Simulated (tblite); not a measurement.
**AlSiH4OF (SMILES O[SiH2][AlH][F]) at GFN1-xTB**

Aim: the vertical singlet–triplet gap of AlSiH4OF at GFN1-xTB, from 2 runs. 

The results are computed with tblite 0.8.0.

29 further runs of the same task are left out: 29 set aside as unsound or not needed.

**1. The structure to begin with**

AlSiH4OF has 8 atoms, charge 0, and is taken as a singlet. As SMILES, `O[SiH2][AlH][F]`. Geometry: a GFN2-xTB relaxation, a rough one for these elements and not checked as a minimum. This is one conformer, not always the lowest.

Bond lengths: O1–Si2 1.641 Å, Si2–Al3 2.433 Å, Al3–F4 1.657 Å, O1–H5 0.953 Å, Si2–H6 1.485 Å, Si2–H7 1.470 Å, Al3–H8 1.551 Å. Angles: O1–Si2–Al3 107.5°, Si2–Al3–F4 121.5°, O1–Si2–H6 107.7°, O1–Si2–H7 98.7°, Al3–Si2–H6 116.2°, Al3–Si2–H7 118.4°, Si2–O1–H5 121.9°, Si2–Al3–H8 126.9°, F4–Al3–H8 111.6°, H6–Si2–H7 106.6°.

**2. Energy and forces at GFN1-xTB**

Input file start.xyz:

```xyz
8
start geometry
O     -0.380060     1.434050    -1.088720
Si     0.327840     0.857200     0.274870
Al     0.060330    -1.560660     0.273220
F     -1.055110    -2.307100    -0.698060
H     -1.259640     1.174820    -1.348180
H     -0.262520     1.580550     1.429770
H      1.675350     1.410710     0.077060
H      0.893810    -2.589560     1.080040
```

Input file xtb_job.py:

```python
"""GFN1-xTB energy and gradient"""
import json
import numpy as np
from tblite.interface import Calculator
from tblite.interface import symbols_to_numbers

symbols = list(map(str, np.loadtxt("start.xyz", skiprows=2, usecols=0, dtype=str, ndmin=1)))
numbers = np.array(symbols_to_numbers(symbols))
positions = np.loadtxt("start.xyz", skiprows=2, usecols=(1, 2, 3), ndmin=2) / 0.5291772

tb = Calculator("GFN1-xTB", numbers, positions, charge=0, uhf=0)
tb.set("verbosity", 0)
tb.set("accuracy", 0.1)
tb.add("spin-polarization", 1.0)
res = tb.singlepoint()

print(f"Total energy: {res.get('energy'):.8f} Eh")
eps = np.atleast_2d(res.get("orbital-energies")) * 27.211386
occ = np.atleast_2d(res.get("orbital-occupations"))
filled = occ.sum(axis=0) if eps.shape[0] == 1 else occ[0]
homo = np.nonzero(filled > 0.5)[0].max()
print(f"HOMO {eps[0, homo]:.4f} eV")
if homo + 1 < eps.shape[1]:
    print(f"LUMO {eps[0, homo + 1]:.4f} eV, gap {eps[0, homo + 1] - eps[0, homo]:.4f} eV")
mu = res.get("dipole") * 2.541746
print(f"dipole: {np.linalg.norm(mu):.4f} D, components " + " ".join(f"{c:.4f}" for c in mu))
q = res.get("charges")
g = res.get("gradient")
print("atom     charge      dE/dx        dE/dy        dE/dz   (Eh/bohr)")
for i, s in enumerate(symbols):
    print(f"{s:<2}{i + 1:<3} {q[i]:9.4f} {g[i, 0]:12.7f} {g[i, 1]:12.7f} {g[i, 2]:12.7f}")
print(f"gradient norm {np.linalg.norm(g):.6f} Eh/bohr")
out = {k: np.asarray(res.get(k)).tolist() for k in ("energy", "gradient", "charges", "dipole", "orbital-energies", "orbital-occupations")}
out.update(symbols=symbols, positions=(positions * 0.529177210903).tolist())
json.dump(out, open("results.json", "w"))
```

Run with:

```
python xtb_job.py
```

Output:

```text
Total energy: -15.28397510 Eh
HOMO -10.8704 eV
LUMO -6.3255 eV, gap 4.5450 eV
dipole: 1.8126 D, components -0.7912 1.3990 0.8381
atom     charge      dE/dx        dE/dy        dE/dz   (Eh/bohr)
O 1     -0.5025    0.0042177    0.0061608   -0.0102765
Si2      0.3470    0.0000547    0.0032483    0.0041438
Al3      0.4147   -0.0089439   -0.0166133   -0.0063533
F 4     -0.3730    0.0037864    0.0010311    0.0028847
H 5      0.3832    0.0036305   -0.0057175    0.0114530
H 6     -0.0674   -0.0032717    0.0010040    0.0027358
H 7     -0.0524    0.0011774    0.0005847   -0.0031227
H 8     -0.1496   -0.0006511    0.0103020   -0.0014647
gradient norm 0.030423 Eh/bohr
```

Wall time 0.19 s (1 thread of Intel Xeon at 2.70GHz, shared host).

**3. The triplet**

Input file run.py:

```python
# GFN1-xTB energy and gradient
import json
import numpy as np
from tblite.interface import Calculator
from tblite.interface import symbols_to_numbers

geometry = """
O     -0.380060     1.434050    -1.088720
Si     0.327840     0.857200     0.274870
Al     0.060330    -1.560660     0.273220
F     -1.055110    -2.307100    -0.698060
H     -1.259640     1.174820    -1.348180
H     -0.262520     1.580550     1.429770
H      1.675350     1.410710     0.077060
H      0.893810    -2.589560     1.080040
"""
lines = [l.split() for l in geometry.strip().splitlines()]
symbols = [l[0] for l in lines]
numbers = np.array(symbols_to_numbers(symbols))
positions = np.array([l[1:4] for l in lines], float) / 0.529177210903

calc = Calculator("GFN1-xTB", numbers, positions, charge=0, uhf=2)
calc.set("verbosity", 0)
calc.set("accuracy", 0.1)
calc.add("spin-polarization", 1.0)
sp = calc.singlepoint()

print(f"total energy: {sp.get('energy') * 2625.4996:.8f} kJ/mol")
eps = np.atleast_2d(sp.get("orbital-energies")) * 27.211386
occ = np.atleast_2d(sp.get("orbital-occupations"))
filled = occ.sum(axis=0) if eps.shape[0] == 1 else occ[0]
homo = np.nonzero(filled > 0.5)[0].max()
print("  MO   occupation   energy/eV")
for i in range(max(0, homo - 4), min(eps.shape[1], homo + 5)):
    print(f"{i + 1:4d} {filled[i]:10.4f} {eps[0, i]:12.4f}")
mu = sp.get("dipole") * 2.541746
print(f"|mu|: {np.linalg.norm(mu):.4f} D, components " + " ".join(f"{c:.4f}" for c in mu))
q = sp.get("charges")
g = sp.get("gradient")
print("atom     charge      dE/dx        dE/dy        dE/dz   (Eh/bohr)")
for i, s in enumerate(symbols):
    print(f"{s:<2}{i + 1:<3} {q[i]:9.4f} {g[i, 0]:12.7f} {g[i, 1]:12.7f} {g[i, 2]:12.7f}")
print(f"gradient norm {np.linalg.norm(g):.6f} Eh/bohr")
out = {k: np.asarray(sp.get(k)).tolist() for k in ("energy", "gradient", "charges", "dipole", "orbital-energies", "orbital-occupations")}
out.update(symbols=symbols, positions=(positions * 0.529177210903).tolist())
json.dump(out, open("results.json", "w"))
```

Run with:

```
python run.py
```

Output:

```text
total energy: -39696.56788304 kJ/mol
  MO   occupation   energy/eV
   9     1.0000     -13.5836
  10     1.0000     -13.1895
  11     1.0000     -12.5499
  12     1.0000     -11.1747
  13     0.9993      -6.2317
  14     0.0007      -5.8563
  15     0.0000      -5.6364
  16     0.0000      -3.4449
  17     0.0000      -2.6651
|mu|: 1.4459 D, components -1.2980 -0.5230 0.3635
atom     charge      dE/dx        dE/dy        dE/dz   (Eh/bohr)
O 1     -0.5002    0.0071264    0.0176169   -0.0056601
Si2      0.2578   -0.0427370   -0.0234598   -0.0452690
Al3      0.3926    0.0134420    0.0005834    0.0152818
F 4     -0.3696    0.0184803    0.0159922    0.0149069
H 5      0.3613    0.0062750   -0.0046364    0.0132689
H 6     -0.0475    0.0087937   -0.0007075    0.0079725
H 7     -0.0411    0.0009392   -0.0070572    0.0113846
H 8     -0.0533   -0.0123196    0.0016685   -0.0118855
gradient norm 0.083113 Eh/bohr
```

It took 0.18 s on 1 thread of Intel Xeon at 2.70GHz, shared host.

**4. Summary of results**

Level: GFN1-xTB.

```
                                        quantity         value
                           singlet: total energy  -15.28398 Eh
                          singlet: dipole moment        1.81 D
                            singlet: HOMO energy     -10.87 eV
                            singlet: LUMO energy      -6.33 eV
                          singlet: HOMO–LUMO gap       4.54 eV
               singlet: largest force on an atom    1.024 eV/Å
                           triplet: total energy  -15.11962 Eh
                          triplet: dipole moment        1.45 D
  triplet: HOMO energy (as the program lists it)      -6.23 eV
  triplet: LUMO energy (as the program lists it)      -5.86 eV
               triplet: largest force on an atom    3.421 eV/Å
vertical energy of the triplet above the singlet      4.472 eV
```

What this shows: At this shape the triplet lies 4.47 eV (103 kcal/mol) above the singlet. The largest force (singlet) is 1.02 eV/Å: the shape isn't a stationary point for this species at this level. Mulliken charges (triplet) run from -0.50 on O1 to +0.39 on Al3.
